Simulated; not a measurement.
# LiC2: a trial structure relaxed, part 2 of 4

The task: take a trial cell of LiC2 to zero force and stress, then test the end with a random kick.

DFT PBE+D3(BJ), scalar-relativistic, plane waves, PAW. Earlier steps stand in the parts before.

## 4. A loose first relaxation

File input.yaml:

```yaml
crystal:
  lattice:
    - [1.551, 0.89547027, 4.79147949]
    - [-1.551, 0.89547027, 4.79147949]
    - [0.0, -1.79094054, 4.79147949]
  atoms:
    - { symbol: Li, position: [0.5, 0.5, 0.5] }
    - { symbol: C, position: [0.74444598, 0.74444598, 0.74444598] }
    - { symbol: C, position: [0.25555402, 0.25555402, 0.25555402] }
basis:
  ecutwfc: 420
kpoints:
  mp_grid: { grid: [6, 6, 6] }
hamiltonian:
  xc: pbe
  dispersion: d3bj
scf:
  occupations: { method: gaussian, width: 0.1 }
  lower_state_search: "off"
output:
  forces: true
  stress: true
  eigenvalues: true
relax:
  adjacent_minimum: "off"
  f_tol: 0.04
  max_steps: 70
  cell: { stress_tol: 0.4 }
```

Run with:

```
$ dft run input.yaml --threads 1 --pin off --max-ram 2048MiB --backend cpu --events-out ev --progress --plain --runs-dir out
```

Output:

```text
Warning: RAYON_NUM_THREADS=1 ignored (pool sized by the plan → 1); use --threads N
basis.fft_grid_basis auto: the FFT boxes are laid along the combinations [[1, 0, -1], [0, 1, -1], [0, 0, 1]] of the cell's own vectors, 3.102, 3.102 and 5.115 Å long. The dense box has 24×24×36 points. Along the cell's own vectors, as sized, it would have 36×36×36, 2.25 times as many. Of the 12 symmetry operations that the crystal satisfies within crystal.symmetry.tolerance (time reversal apart; of a slab, those that keep its plane) the dense box along the cell's own vectors carries 12, and the one as laid loses 8 of those. basis.fft_grid_basis: typed keeps the cell's own vectors: state it where this run's energies or levels are differenced outside the engine with another run's, or held beside a run that keeps those vectors.
Engine: dft, aarch64-unknown-linux-gnu
Pseudopotentials: kind: paw
Pseudopotential: Li, paw, valence charge 3, recommended cutoff 420 eV (normal), Li.paw
Pseudopotential: C, paw, valence charge 4, recommended cutoff 420 eV (normal), C.paw
Functional definition: PBE
  parameter kappa = 0.804
  parameter beta = 0.06672455060314922
  exchange = pbe_x(kappa = kappa, mu = beta*pi^2/3)
  correlation = pbe_c(beta = beta)
Crystal: 3 atoms, lattice volume = 39.929 Å³
Basis set: ecut = 420 eV, 785 PW (Γ), FFT grids on a1−a3, a2−a3, a3, exchange–correlation on 48×48×72 points (8 copies of the dense FFT grid, shifted against one another)
Bands: 10, of which v1, the nominal top of the filled ones, is band 6 counted from 1 (5 counted from 0)
Symmetry: 12 space group operations
Space group: R-3m (ITA 166), of the structure as read, at distance tolerance 3.4e-5 Å
k-points: 32 of 216
Non-local potential: Li, projectors of the file, l = 0: 3, l = 1: 2, l = 2: 1
Non-local potential: C, projectors of the file, l = 0: 2, l = 1: 2, l = 2: 1
PAW form: soft (Blöchl's): semilocal exchange-correlation on the pseudo side does not see the compensation charge
PAW one-centre angular grid: Li, 110 points (default); XC on 64 Gauss nodes
PAW one-centre angular grid: C, 110 points (default); XC on 64 Gauss nodes
Initial density: superposition of atomic densities (neutral atoms: chi_scale 0, normalization atom), corrected by the library's trained network
Initial wavefunctions: pseudopotential atomic-orbital guess
Functional: x = pbe(κ = 0.804, μ = 0.2195149727645171), c = pbe(β = 0.06672455060314922)
SCF iter   1: F=—  HF=-696.640240 eV  |F-HF|=—  |Δ(HF+E_count)|=         —  Δρ=3.74e-3  dr2=3.59e-3  ethr=1.77e-3  ⟨swp⟩=4.3  Hψ=1757  notcnv=0
preconditioner: auto → none  [metal: Δε(μ)=0.055 eV  Ē_g=8.090 eV  σ=0.100 eV  W_gap=0.30  n_scr=2 (ndim 8)  ℏωp=17.6 eV  f_vac=0.000  D(μ)=2.54/eV (n_scr^D=28)  sad-step TF]
SCF iter   2: F=—  HF=-696.639695 eV  |F-HF|=—  |Δ(HF+E_count)|=   5.45e-4  Δρ=1.93e-3  dr2=1.09e-3  ethr=3.27e-5  ⟨swp⟩=1.0  Hψ=576  notcnv=0
SCF iter   3: F=—  HF=-696.639859 eV  |F-HF|=—  |Δ(HF+E_count)|=   1.65e-4  Δρ=7.02e-4  dr2=2.91e-4  ethr=9.91e-6  ⟨swp⟩=2.0  Hψ=444  notcnv=0
SCF iter   4: F=—  HF=-696.639769 eV  |F-HF|=—  |Δ(HF+E_count)|=   9.06e-5  Δρ=2.21e-4  dr2=1.71e-5  ethr=2.65e-6  ⟨swp⟩=2.0  Hψ=379  notcnv=0
SCF iter   5: F=—  HF=-696.639772 eV  |F-HF|=—  |Δ(HF+E_count)|=   3.04e-6  Δρ=8.23e-5  dr2=3.38e-6  ethr=1.56e-7  ⟨swp⟩=2.3  Hψ=402  notcnv=0
SCF iter   6: F=—  HF=-696.639772 eV  |F-HF|=—  |Δ(HF+E_count)|=   3.32e-7  Δρ=2.77e-5  dr2=4.94e-7  ethr=3.08e-8  ⟨swp⟩=2.3  Hψ=407  notcnv=0
SCF iter   7: F=-696.639771 eV  HF=-696.639771 eV  |F-HF|=1.32e-8  |Δ(HF+E_count)|=   1.63e-7  Δρ=5.33e-6  dr2=1.79e-8  ethr=9.09e-10  ⟨swp⟩=5.4  Hψ=1112  notcnv=0
SCF 1 converged in 7 iterations: F = -696.639771 eV  dr2 = 1.79e-8
relax step   1: F+E_penalty+E_count = -696.63977139 eV  Δ(F+E_penalty+E_count) = +0.000e0 eV  max|allowed force component| = 1.343e0 eV/Å  Δτ_max = 0.0000 Å  P = -15.424 GPa  Ω = 39.929 Å³  (7 SCF iters, dr2 threshold 1.00e-7 eV, accepted)
Crystal: 3 atoms, lattice volume = 35.479 Å³
Basis set: ecut = 420 eV, 663 PW (Γ), FFT grids on a1−a3, a2−a3, a3, exchange–correlation on 48×48×72 points (8 copies of the dense FFT grid, shifted against one another)
Initial density: handed on by an earlier stage of this run
Initial wavefunctions: those handed on with the density
iter 1 solved again at ethr=1.08e-3 eV; its pass at ethr=3.10e-3 eV (dr2=1.19e-1 eV) is discarded
SCF iter   1: F=—  HF=-697.855174 eV  |F-HF|=—  |Δ(HF+E_count)|=         —  Δρ=2.18e-2  dr2=1.19e-1  ethr=1.08e-3  ⟨swp⟩=1.0  Hψ=2247  notcnv=0
preconditioner: auto → none  [metal: Δε(μ)=0.040 eV  Ē_g=8.608 eV  σ=0.100 eV  W_gap=0.22  n_scr=2 (ndim 8)  ℏωp=18.7 eV  f_vac=0.000  D(μ)=2.67/eV (n_scr^D=28)]
SCF iter   2: F=—  HF=-697.824658 eV  |F-HF|=—  |Δ(HF+E_count)|=   3.05e-2  Δρ=5.39e-3  dr2=1.03e-2  ethr=1.08e-3  ⟨swp⟩=2.3  Hψ=537  notcnv=0
SCF iter   3: F=—  HF=-697.823100 eV  |F-HF|=—  |Δ(HF+E_count)|=   1.56e-3  Δρ=2.74e-3  dr2=1.40e-3  ethr=9.37e-5  ⟨swp⟩=2.0  Hψ=394  notcnv=0
SCF iter   4: F=—  HF=-697.823086 eV  |F-HF|=—  |Δ(HF+E_count)|=   1.39e-5  Δρ=3.10e-4  dr2=2.02e-5  ethr=1.28e-5  ⟨swp⟩=1.0  Hψ=320  notcnv=0
SCF iter   5: F=—  HF=-697.823098 eV  |F-HF|=—  |Δ(HF+E_count)|=   1.26e-5  Δρ=4.27e-5  dr2=1.98e-7  ethr=1.84e-7  ⟨swp⟩=2.1  Hψ=458  notcnv=0
SCF iter   6: F=-697.823099 eV  HF=-697.823099 eV  |F-HF|=2.27e-10  |Δ(HF+E_count)|=   3.71e-7  Δρ=2.37e-6  dr2=8.66e-10  ethr=1.80e-9  ⟨swp⟩=2.1  Hψ=1095  notcnv=0
SCF 2 converged in 6 iterations: F = -697.823099 eV  dr2 = 8.66e-10
relax step   2: F+E_penalty+E_count = -697.82309865 eV  Δ(F+E_penalty+E_count) = -1.183e0 eV  max|allowed force component| = 3.421e0 eV/Å  Δτ_max = 0.1517 Å  P = -19.495 GPa  Ω = 35.479 Å³  energy of the carried Pulay correction = +5.746e-3 eV  (6 SCF iters, dr2 threshold 3.00e-7 eV, accepted)
Crystal: 3 atoms, lattice volume = 32.242 Å³
Basis set: ecut = 420 eV, 645 PW (Γ), FFT grids on a1−a3, a2−a3, a3, exchange–correlation on 48×48×72 points (8 copies of the dense FFT grid, shifted against one another)
iter 1 solved again at ethr=1.80e-3 eV; its pass at ethr=3.10e-3 eV (dr2=1.98e-1 eV) is discarded
SCF iter   1: F=—  HF=-700.022043 eV  |F-HF|=—  |Δ(HF+E_count)|=         —  Δρ=3.06e-2  dr2=1.98e-1  ethr=1.80e-3  ⟨swp⟩=1.0  Hψ=2241  notcnv=0
preconditioner: auto → none  [metal: Δε(μ)=0.032 eV  Ē_g=9.526 eV  σ=0.100 eV  W_gap=0.18  n_scr=2 (ndim 8)  ℏωp=19.6 eV  f_vac=0.000  D(μ)=1.47/eV (n_scr^D=14)]
SCF iter   2: F=—  HF=-699.960636 eV  |F-HF|=—  |Δ(HF+E_count)|=   6.14e-2  Δρ=8.33e-3  dr2=1.50e-2  ethr=1.80e-3  ⟨swp⟩=2.9  Hψ=572  notcnv=0
SCF iter   3: F=—  HF=-699.957811 eV  |F-HF|=—  |Δ(HF+E_count)|=   2.83e-3  Δρ=2.50e-3  dr2=9.46e-4  ethr=1.37e-4  ⟨swp⟩=2.2  Hψ=463  notcnv=0
SCF iter   4: F=—  HF=-699.957864 eV  |F-HF|=—  |Δ(HF+E_count)|=   5.36e-5  Δρ=6.60e-4  dr2=6.23e-5  ethr=8.60e-6  ⟨swp⟩=1.9  Hψ=408  notcnv=0
SCF iter   5: F=—  HF=-699.957893 eV  |F-HF|=—  |Δ(HF+E_count)|=   2.85e-5  Δρ=3.18e-5  dr2=1.67e-7  ethr=5.66e-7  ⟨swp⟩=2.0  Hψ=456  notcnv=0
SCF iter   6: F=-699.957893 eV  HF=-699.957893 eV  |F-HF|=2.21e-9  |Δ(HF+E_count)|=   1.53e-7  Δρ=5.16e-6  dr2=7.31e-9  ethr=1.52e-9  ⟨swp⟩=2.4  Hψ=1061  notcnv=0
WARN: dispersion: an atom stands within reach of a switch of its C6 between two reference coordination numbers of its element: through that C6 alone, e_disp changes by 0.025 eV or more while the distances to its neighbours run over a stretch of 0.05 Å that contains this geometry (sites counted from 0 in the run's list of atoms or, in a supercell that it derives, in that cell's: here a list of 3) — site 1 (C): coordination number 3.641 (about 3.35 to 3.93 with every neighbour 0.05 Å farther or nearer), switch near 3.492 between the references 3.984 (weight 0.76) and 2.999 (weight 0.24), e_disp changing by some 0.03 eV; site 2 (C): coordination number 3.641 (about 3.35 to 3.93 with every neighbour 0.05 Å farther or nearer), switch near 3.492 between the references 3.984 (weight 0.76) and 2.999 (weight 0.24), e_disp changing by some 0.03 eV; some 0.06 eV in sum. This is how the published method behaves, and the energy and the forces stay consistent. Where you compare this geometry's total energy with another's, compare their components.e_disp too, and, where the geometries are yours to choose, keep both on one side of the switch, which a site's coordination number tells: a relaxation that ends in reach of it can search the other side under relax.adjacent_minimum: search, except where no move that the cell, the constraints and the symmetry allow carries the atom there
SCF 3 converged in 6 iterations: F = -699.957893 eV  dr2 = 7.31e-9
relax step   3: F+E_penalty+E_count = -699.95789291 eV  Δ(F+E_penalty+E_count) = -2.135e0 eV  max|allowed force component| = 4.842e0 eV/Å  Δτ_max = 0.1949 Å  P = -22.559 GPa  Ω = 32.242 Å³  energy of the carried Pulay correction = +1.038e-2 eV  (6 SCF iters, dr2 threshold 3.00e-7 eV, accepted)
[... from here on, the SCF cycles and remarks between the steps are left out ...]
relax step   4: F+E_penalty+E_count = -702.24518941 eV  Δ(F+E_penalty+E_count) = -2.287e0 eV  max|allowed force component| = 5.524e0 eV/Å  Δτ_max = 0.1958 Å  P = -33.354 GPa  Ω = 30.232 Å³  energy of the carried Pulay correction = +1.347e-2 eV  (6 SCF iters, dr2 threshold 3.00e-7 eV, accepted)
relax step   5: F+E_penalty+E_count = -704.67838670 eV  Δ(F+E_penalty+E_count) = -2.433e0 eV  max|allowed force component| = 5.046e0 eV/Å  Δτ_max = 0.1946 Å  P = -37.439 GPa  Ω = 27.959 Å³  energy of the carried Pulay correction = +1.718e-2 eV  (6 SCF iters, dr2 threshold 3.00e-7 eV, accepted)
relax step   6: F+E_penalty+E_count = -706.31757721 eV  Δ(F+E_penalty+E_count) = -1.639e0 eV  max|allowed force component| = 7.682e-1 eV/Å  Δτ_max = 0.1992 Å  P = -29.067 GPa  Ω = 24.992 Å³  energy of the carried Pulay correction = +2.242e-2 eV  (6 SCF iters, dr2 threshold 3.00e-7 eV, accepted)
relax step   7: F+E_penalty+E_count = -706.73566517 eV  Δ(F+E_penalty+E_count) = -4.181e-1 eV  max|allowed force component| = 1.968e-3 eV/Å  Δτ_max = 0.0270 Å  P = -3.265 GPa  Ω = 21.935 Å³  energy of the carried Pulay correction = +2.833e-2 eV  (6 SCF iters, dr2 threshold 3.00e-7 eV, accepted)
relax step   8: F+E_penalty+E_count = -706.74874347 eV  Δ(F+E_penalty+E_count) = -1.308e-2 eV  max|allowed force component| = 5.831e-2 eV/Å  Δτ_max = 0.0090 Å  P = -0.105 GPa  Ω = 21.356 Å³  energy of the carried Pulay correction = +2.951e-2 eV  (6 SCF iters, dr2 threshold 3.00e-7 eV, accepted)
relax step   9: F+E_penalty+E_count = -706.75187402 eV  Δ(F+E_penalty+E_count) = -3.131e-3 eV  max|allowed force component| = 7.782e-2 eV/Å  Δτ_max = 0.0040 Å  P = +0.113 GPa  Ω = 21.099 Å³  energy of the carried Pulay correction = +3.005e-2 eV  (4 SCF iters, dr2 threshold 3.00e-7 eV, accepted)
relax step  10: F+E_penalty+E_count = -706.75206739 eV  Δ(F+E_penalty+E_count) = -1.934e-4 eV  max|allowed force component| = 1.898e-2 eV/Å  Δτ_max = 0.0035 Å  P = +0.071 GPa  Ω = 21.147 Å³  energy of the carried Pulay correction = +2.995e-2 eV  (6 SCF iters, dr2 threshold 3.00e-7 eV, accepted)
Basis set: ecut = 420 eV, 415 PW (Γ), FFT grids on a1−a3, a2−a3, a3, exchange–correlation on 36×36×60 points (8 copies of the dense FFT grid, shifted against one another)
Initial wavefunctions: pseudopotential atomic-orbital guess (no wavefunctions were taken with the density)
iter 1 solved again at ethr=2.53e-7 eV; its pass at ethr=3.10e-3 eV (dr2=2.78e-5 eV) is discarded
SCF iter   1: F=—  HF=-706.745094 eV  |F-HF|=—  |Δ(HF+E_count)|=         —  Δρ=6.85e-4  dr2=1.21e-5  ethr=2.53e-7  ⟨swp⟩=2.7  Hψ=2579  notcnv=0
preconditioner: auto → none  [insulator: Δε(μ)=0.102 eV  Ē_g=16.523 eV  σ=0.100 eV  W_gap=0.53  n_scr=2 (ndim 8)  ℏωp=24.2 eV  f_vac=0.000  D(μ)=1.13/eV (n_scr^D=14)  ε∞_Penn≈3.1]
SCF iter   2: F=—  HF=-706.745177 eV  |F-HF|=—  |Δ(HF+E_count)|=   8.34e-5  Δρ=3.45e-4  dr2=2.72e-6  ethr=1.10e-7  ⟨swp⟩=2.2  Hψ=466  notcnv=0
SCF iter   3: F=—  HF=-706.745191 eV  |F-HF|=—  |Δ(HF+E_count)|=   1.38e-5  Δρ=1.78e-5  dr2=9.67e-9  ethr=2.48e-8  ⟨swp⟩=2.0  Hψ=464  notcnv=0
SCF iter   4: F=—  HF=-706.745192 eV  |F-HF|=—  |Δ(HF+E_count)|=   1.30e-6  Δρ=1.28e-6  dr2=7.45e-11  ethr=8.79e-11  ⟨swp⟩=2.0  Hψ=465  notcnv=0
iter 5 did not close the SCF: its close was put off for the readings that it lacked (scf_convergence_deferred on its scf_iter line)
SCF iter   5: F=-706.745192 eV  HF=-706.745192 eV  |F-HF|=1.93e-12  |Δ(HF+E_count)|=  2.03e-10  Δρ=1.18e-7  dr2=6.61e-13  ethr=1.00e-12  ⟨swp⟩=2.1  Hψ=451  notcnv=0
SCF iter   6: F=-706.745192 eV  HF=-706.745192 eV  |F-HF|=0.00e0  |Δ(HF+E_count)|=  1.93e-12  Δρ=2.07e-8  dr2=2.06e-14  ethr=1.00e-12  ⟨swp⟩=1.4  Hψ=790  notcnv=0
SCF 11 converged in 6 iterations: F = -706.745192 eV  dr2 = 2.06e-14
relax step  11: F+E_penalty+E_count = -706.74519234 eV  Δ(F+E_penalty+E_count) = +6.875e-3 eV  max|allowed force component| = 1.794e-2 eV/Å  Δτ_max = 0.0000 Å  P = -0.230 GPa  Ω = 21.147 Å³  stress off target by 3.98e-1 GPa  SCF on the basis re-selected at this cell (its energy is not comparable with the rows above)  (6 SCF iters)
basis re-selected at this cell: Δ(F+E_penalty+E_count) = +6.875e-3 eV, ΔP = -0.301 GPa vs the last step (what re-selecting the basis moved, of the pressure what is left beyond the Pulay correction that the steps carried, after the strain that the cell walked since its last selection, with what the two solves' SCF thresholds leave and, on support functions, any second-order correction that the steps lacked; it is no measure of the basis error at this ecutwfc). The dense FFT grid was sized anew with the basis: this SCF ran on 18×18×30 points, the steps before it on 24×24×36, so part of this shift can come from that change (see relax.cell in the input reference). This SCF's stress stands 3.98e-1 GPa from its target on what of the cell is left free (relax.cell.stress_tol is 4.00e-1 GPa) and its largest allowed force component is 1.79e-2 eV/Å (relax.f_tol is 4.00e-2 eV/Å): within both
SCF converged after 6 iterations
Free energy (F): -706.745192 eV
Harris-Foulkes:  -706.745192 eV  (|F-HF|=0.00e0)
Internal energy: -706.739525 eV  (E = F + TS)
E sigma→0 (E₀):  -706.742359 eV
Entropy (-TS):   -0.005668 eV (-1.889 meV/atom)
Fermi energy:    9.829645 eV
--- Per-component energies (eV) ---
  E_band       = -66.387977
  E_kinetic    = 207.247750
  E_local      = -311.009424  (includes V_loc(G=0)·N_el)
  E_nonlocal   = 20.358650
  E_hartree    = 89.187974
  E_xc         = -108.532976
  E_vxc        = -135.261729  (∫ρ·V_xc dr)
  E_paw        = -219.533671  (= ΣΔE_a)
  E_vpaw       = -26.099193  (= ΣTr[D̂ρ^β])
  E_aug_tail   = 0.000020  (compensation charges beyond the density's cutoff)
  E_ewald      = -383.773981
  E_disp       = -0.683867  (pairwise vdW)
  E_smearing   = -0.005668  (= −TS)
  E_closure    = -0.000000  (closes the sum)
  Σ components = -706.745192   (vs F -706.745192, Δ=0.00e0)
--- Forces (eV/Å), atoms counted from 1 ---
  atom   1  Li     0.00000000     0.00000000     0.00000000
  atom   2  C      0.00000000     0.00000000    -0.01794146
  atom   3  C      0.00000000    -0.00000000     0.01794146
  max |Σ_I F_I| component: 3.70e-17 eV/Å
--- Stress (GPa, compression-positive) ---
       -0.145980      -0.000000      -0.000000
       -0.000000      -0.145980       0.000000
       -0.000000       0.000000      -0.398040
  P = ⅓ Tr σ = -0.2300 GPa (-2.300 kbar)
--- Band table (eV; the first three rows and the last of 32) ---
  k-point 0: bands = ["-36.8200", "-10.1498", "0.9708", "6.2853", "6.2853", "9.7187", "16.4559", "16.4559", "18.7166", "19.8853"]
  k-point 1: bands = ["-36.7966", "-9.5252", "1.6332", "3.9118", "5.2221", "9.8877", "16.1197", "18.2561", "18.6301", "20.4470"]
  k-point 2: bands = ["-36.7497", "-7.6726", "-0.4804", "3.5195", "3.7119", "10.1633", "14.7411", "15.6088", "19.4980", "21.5466"]
  k-point 31: bands = ["-36.8181", "-10.1796", "0.4021", "6.2666", "6.2666", "15.1138", "15.2001", "16.3698", "16.3698", "19.5888"]
--- Relaxed structure (10 steps of the walk, 10 accepted, 1 SCFs on fresh bases) ---
  F+E_penalty+E_count = -706.74519234 eV   max|allowed force component| = 1.794e-2 eV/Å   (the final SCF, on the basis selected at the relaxed cell)
  cell:  # Å, volume = 21.1467 Å³
    - [1.2698833866196413, 0.7331675151042832, 3.78551150081051]
    - [-1.2698833866196413, 0.7331675151042832, 3.78551150081051]
    - [-9.670812274903526e-34, -1.4663350302085663, 3.78551150081051]
  atoms:
    - { symbol: Li, position: [0.49999999999999994, 0.49999999999999994, 0.49999999999999994] }
    - { symbol: C, position: [0.6781012935542922, 0.6781012935542922, 0.6781012935542923] }
    - { symbol: C, position: [0.3218987064457075, 0.3218987064457075, 0.3218987064457075] }
```

It took 10 s on 1 thread of Arm Neoverse V2, shared host; peak memory 0.29 GiB.

Relaxation path:

| step | energy from step 1 (eV/cell) | largest force component (eV/Å) | pressure (GPa) | volume (Å³) |
| --- | --- | --- | --- | --- |
| 1 | 0.0000 | 1.3430 | -15.42 | 39.93 |
| 2 | -1.1833 | 3.4215 | -19.50 | 35.48 |
| 3 | -3.3181 | 4.8417 | -22.56 | 32.24 |
| 4 | -5.6054 | 5.5236 | -33.35 | 30.23 |
| 5 | -8.0386 | 5.0463 | -37.44 | 27.96 |
| 6 | -9.6778 | 0.7682 | -29.07 | 24.99 |
| 7 | -10.0959 | 0.0020 | -3.27 | 21.93 |
| 8 | -10.1090 | 0.0583 | -0.10 | 21.36 |
| 9 | -10.1121 | 0.0778 | 0.11 | 21.10 |
| 10 | -10.1123 | 0.0190 | 0.07 | 21.15 |
| 11 | -10.1054 | 0.0179 | -0.23 | 21.15 |

Step 1 is the start. Step 11 repeats the geometry before it on a plane-wave basis chosen anew for that cell, so its energy need not be comparable with the rows above.

Lengths and angles in the start's conventional setting:

|  | before | after | change |
| --- | --- | --- | --- |
| a (Å) | 3.102 | 2.540 | -18.1 % |
| b (Å) | 3.102 | 2.540 | -18.1 % |
| c (Å) | 14.374 | 11.357 | -21.0 % |
| volume (Å³/atom) | 13.31 | 7.05 | -47.0 % |
| shortest distance (Å) | 2.200 | 1.489 | -32.3 % |
| space group (0.01 Å) | R-3m | R-3m | same |

The run keeps the 12 symmetry operations of the start, so it could not have lowered the symmetry.

## 5. Spin check on a coarse mesh

File input.yaml:

```yaml
crystal:
  lattice:
    - [1.2698833866, 0.7331675151, 3.7855115008]
    - [-1.2698833866, 0.7331675151, 3.7855115008]
    - [0.0, -1.4663350302, 3.7855115008]
  atoms:
    - { symbol: Li, position: [0.5, 0.5, 0.5] }
    - { symbol: C, position: [0.6781012936, 0.6781012936, 0.6781012936], spin: 1.0 }
    - { symbol: C, position: [0.3218987064, 0.3218987064, 0.3218987064], spin: 1.0 }
basis:
  ecutwfc: 420
kpoints:
  mp_grid: { grid: [6, 6, 6] }
hamiltonian:
  xc: pbe
  dispersion: d3bj
scf:
  occupations: { method: gaussian, width: 0.1 }
  lower_state_search: "off"
output:
  forces: true
  stress: true
  eigenvalues: true
  populations: true
magnetization:
  spin_polarized: true
```

Run with:

```
$ dft run input.yaml --threads 1 --pin off --max-ram 2048MiB --backend cpu --events-out ev --progress --plain --runs-dir out
```

Output, shortened:

```text
[...]
SCF converged after 17 iterations
Magnetization: 0.0000 μB (5.5000 up, 5.5000 down)
Absolute magnetization: 0.0000 μB (∫|ρ↑−ρ↓|, with the PAW one-centre terms)
Spin contamination: 0.0000 ħ² per cell (⟨S²⟩ above its minimum at these occupations)
Per-site moments (μB) at R_I (Å): [(1.2745905879054814e-8, 0.8343280628473198), (2.062906467212237e-7, 0.6142775361479398), (2.062906467283461e-7, 0.6142775361479398)]
[...]
        0.000000       0.000000      -0.398049
  P = ⅓ Tr σ = -0.2300 GPa (-2.300 kbar)
--- Band table (eV; the first three rows and the last of 64) ---
  k-point 0 ↑: bands = ["-36.8200", "-10.1498", "0.9708", "6.2853", "6.2853", "9.7187", "16.4559", "16.4559", "18.7166", "19.8853", "25.3318"]
[...]
--- Löwdin populations: 3 sites ---
  site symbol       q [e]    m [muB]
     0     Li      2.2402    -0.0000
     1      C      4.3077     0.0000
     2      C      4.3077     0.0000
  spilling = 0.013134 (of n_electrons = 11.000000)
```

Wall time 2.2 s (1 thread of Arm Neoverse V2, shared host); peak memory 0.25 GiB.

Site by site:

```
atom  Löwdin electrons
 Li1              2.24
  C2              4.31
  C3              4.31
```

The same cell is solved with trial moments on C. The largest site moment that stays is 0.00 μB and the cell's total 0.00 μB. The workflow keeps spin only above 0.25 μB on a site, so the next run goes without spin.

[end of part 2 of 4]
